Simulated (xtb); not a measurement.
# C3H8Sn (SMILES C=[C](C)[SnH3]): GFN2-xTB

Aim: a geometry optimisation of C3H8Sn. 

Program for the calculation: xtb 6.7.1.

## 1. The system as given

C3H8Sn has 12 atoms, charge 0, and is taken as a singlet. SMILES: `C=[C](C)[SnH3]`. All atoms were displaced at random from a relaxed shape. The run starts from this shape.

Bond lengths: C1–C2 1.254 Å, C2–C3 1.559 Å, C2–Sn4 2.129 Å, C1–H5 1.189 Å, C1–H6 1.115 Å, C3–H7 1.097 Å, C3–H8 1.020 Å, C3–H9 1.186 Å, Sn4–H10 1.660 Å, Sn4–H11 1.720 Å, Sn4–H12 1.724 Å. Some angles: C1–C2–C3 124.2°, C1–C2–Sn4 124.2°, C3–C2–Sn4 111.5°, C2–C1–H5 123.4°, C2–C1–H6 126.9°, C2–C3–H7 105.5°, C2–C3–H8 116.4°, C2–C3–H9 102.5°, C2–Sn4–H10 116.1°, C2–Sn4–H11 107.6°.

## 2. A structure relaxation at GFN2-xTB

File xtb.inp:

```
$chrg 0
$spin 0
$end
```

File struc.xyz:

```xyz
12

C     -0.96366000     1.34078000     0.04616000
C     -0.24729000     0.32068000     0.18031000
C      0.16082000    -0.28894000     1.55558000
Sn     0.66929000    -0.71704000    -1.43679000
H     -1.21663000     1.82816000    -1.00859000
H     -1.37991000     1.97826000     0.86035000
H     -0.31950000    -1.27428000     1.59310000
H      1.14533000    -0.21171000     1.81145000
H     -0.43118000     0.39285000     2.32483000
H      1.57790000     0.20620000    -2.47468000
H     -0.58752000    -1.33018000    -2.43871000
H      1.44497000    -2.15959000    -0.89783000
```

On the command line:

```sh
xtb struc.xyz --input xtb.inp --opt tight --gfn 2 | tee run.log
```

Standard output:

```text
* xtb version 6.7.1
[...]
          :  # basis functions                  30          :
[...]
          :  # electrons                        24          :
[...]
          :  Hamiltonian                  GFN2-xTB          :
[...]
          :  net charge                          0          :
          :  unpaired electrons                  0          :
[...]
   *** convergence criteria satisfied after 12 iterations ***
[...]
   *** GEOMETRY OPTIMIZATION CONVERGED AFTER 11 ITERATIONS ***
[...]
   *** convergence criteria satisfied after 3 iterations ***
[...]
         ::                     SUMMARY                     ::
         :::::::::::::::::::::::::::::::::::::::::::::::::::::
         :: total energy             -12.527881619718 Eh    ::
         :: gradient norm              0.000491308977 Eh/a0 ::
         :: HOMO-LUMO gap              5.137775315536 eV    ::
         ::.................................................::
         :: SCC energy               -12.702523610490 Eh    ::
         :: -> isotropic ES            0.002230349315 Eh    ::
         :: -> anisotropic ES          0.002497276041 Eh    ::
         :: -> anisotropic XC          0.008087984554 Eh    ::
         :: -> dispersion             -0.006777188013 Eh    ::
         :: repulsion energy           0.174641990772 Eh    ::
         :: add. restraining           0.000000000000 Eh    ::
         :: total charge              -0.000000000000 e     ::
         :::::::::::::::::::::::::::::::::::::::::::::::::::::
[...]
        12        2.0000           -0.4066222             -11.0648 (HOMO)
        13                         -0.2178125              -5.9270 (LUMO)
[...]
     #   Z          covCN         q      C6AA      α(0)
     1   6 C        2.905    -0.090    30.253     9.019
     2   6 C        2.838    -0.017    28.423     8.737
     3   6 C        3.795    -0.098    22.373     6.735
     4  50 Sn       3.785     0.020   334.533    33.353
     5   1 H        0.926     0.034     2.526     2.485
     6   1 H        0.926     0.032     2.559     2.502
     7   1 H        0.925     0.041     2.440     2.443
     8   1 H        0.925     0.041     2.438     2.442
     9   1 H        0.925     0.036     2.498     2.472
    10   1 H        0.934     0.001     3.046     2.729
    11   1 H        0.934     0.000     3.048     2.730
    12   1 H        0.933    -0.001     3.067     2.738
[...]
     #   Z sym  total        # sym  WBO       # sym  WBO       # sym  WBO
 ---------------------------------------------------------------------------
     1   6 C    3.991 --     2 C    1.970     5 H    0.979     6 H    0.965
     2   6 C    3.976 --     1 C    1.970     3 C    1.052     4 Sn   0.709
     3   6 C    3.997 --     2 C    1.052     9 H    0.979     7 H    0.976
                             8 H    0.975
     4  50 Sn   3.008 --    12 H    0.771    11 H    0.769    10 H    0.769
                             2 C    0.709
     5   1 H    0.999 --     1 C    0.979
     6   1 H    0.999 --     1 C    0.965
     7   1 H    0.998 --     3 C    0.976
     8   1 H    0.998 --     3 C    0.975
     9   1 H    0.999 --     3 C    0.979
    10   1 H    1.000 --     4 Sn   0.769
    11   1 H    1.000 --     4 Sn   0.769
[...]
molecular dipole:
                 x           y           z       tot (Debye)
 q only:        0.058      -0.089       0.051
   full:       -0.162       0.201       0.534       1.509
molecular quadrupole (traceless):
[...]
          | TOTAL ENERGY              -12.527881619718 Eh   |
          | GRADIENT NORM               0.000491308977 Eh/α |
          | HOMO-LUMO GAP               5.137775315536 eV   |
           -------------------------------------------------
[...]
```

Standard error:

```text
normal termination of xtb
```

It also wrote xtbopt.xyz:

```text
12
 energy: -12.527881619718 gnorm: 0.000491308977 xtb: 6.7.1
C           -0.95212347530614        1.40360872465761        0.01761215460879
C           -0.23074531802945        0.31488789784030        0.20976360240738
C            0.06533677124893       -0.23075514864539        1.56531063797914
Sn           0.58692964906154       -0.76877399901760       -1.45981714997233
H           -1.16211720710998        1.79569587964161       -0.96299597928159
H           -1.36888344946113        1.95461938255850        0.84756792425933
H           -0.29400216563405       -1.25503100398402        1.65024987786970
H            1.14039062686715       -0.24345588825217        1.74115745472239
H           -0.40889061752323        0.37326406111342        2.33572605727679
H            1.58761355646690        0.16938467587445       -2.40183065258128
H           -0.59166759812863       -1.35096026196068       -2.48098746702499
H            1.48077922754806       -2.07729431982603       -0.94657646026337
```

Wall time 0.28 s (1 thread of Intel Xeon at 2.50GHz (Skylake/Cascade Lake), shared host).

The path in brief:

| step | energy from the first frame kept (eV) |
| --- | --- |
| 0 | 0.0000 |
| 1 | -0.6533 |
| 2 | -0.7070 |
| 3 | -0.7660 |
| 4 | -0.7668 |
| 5 | -0.7695 |
| 6 | -0.7696 |
| 7 | -0.7697 |
| 8 | -0.7698 |
| 9 | -0.7698 |
| 10 | -0.7698 |

After the run. Bond lengths: C1–C2 1.320 Å, C2–C3 1.491 Å, C2–Sn4 2.152 Å, C1–H5 1.077 Å, C1–H6 1.080 Å, C3–H7 1.089 Å, C3–H8 1.089 Å, C3–H9 1.088 Å, Sn4–H10 1.664 Å, Sn4–H11 1.665 Å, Sn4–H12 1.666 Å. Some angles: C1–C2–C3 122.9°, C1–C2–Sn4 120.7°, C3–C2–Sn4 116.5°, C2–C1–H5 122.6°, C2–C1–H6 121.3°, C2–C3–H7 110.5°, C2–C3–H8 110.3°, C2–C3–H9 110.7°, C2–Sn4–H10 112.6°, C2–Sn4–H11 112.5°.

## 3. Results

Level: GFN2-xTB.

```
                      quantity          value
       total energy at the end   -12.52788 Eh
                 dipole moment         1.51 D
                   HOMO energy      -11.06 eV
                   LUMO energy       -5.93 eV
                 HOMO–LUMO gap        5.14 eV
             dispersion energy  -17.79 kJ/mol
mean polarisability (D4 model)     78.4 bohr³
```

What this shows: At the final geometry: Bond lengths: C1–C2 1.320 Å, C2–C3 1.491 Å, C2–Sn4 2.152 Å, C1–H5 1.077 Å, C1–H6 1.080 Å, C3–H7 1.089 Å, C3–H8 1.089 Å, C3–H9 1.088 Å, Sn4–H10 1.664 Å, Sn4–H11 1.665 Å, Sn4–H12 1.666 Å. Some angles: C1–C2–C3 122.9°, C1–C2–Sn4 120.7°, C3–C2–Sn4 116.5°, C2–C1–H5 122.6°, C2–C1–H6 121.3°, C2–C3–H7 110.5°, C2–C3–H8 110.3°, C2–C3–H9 110.7°, C2–Sn4–H10 112.6°, C2–Sn4–H11 112.5°. The optimisation took 11 steps and changed the energy by -0.770 eV.
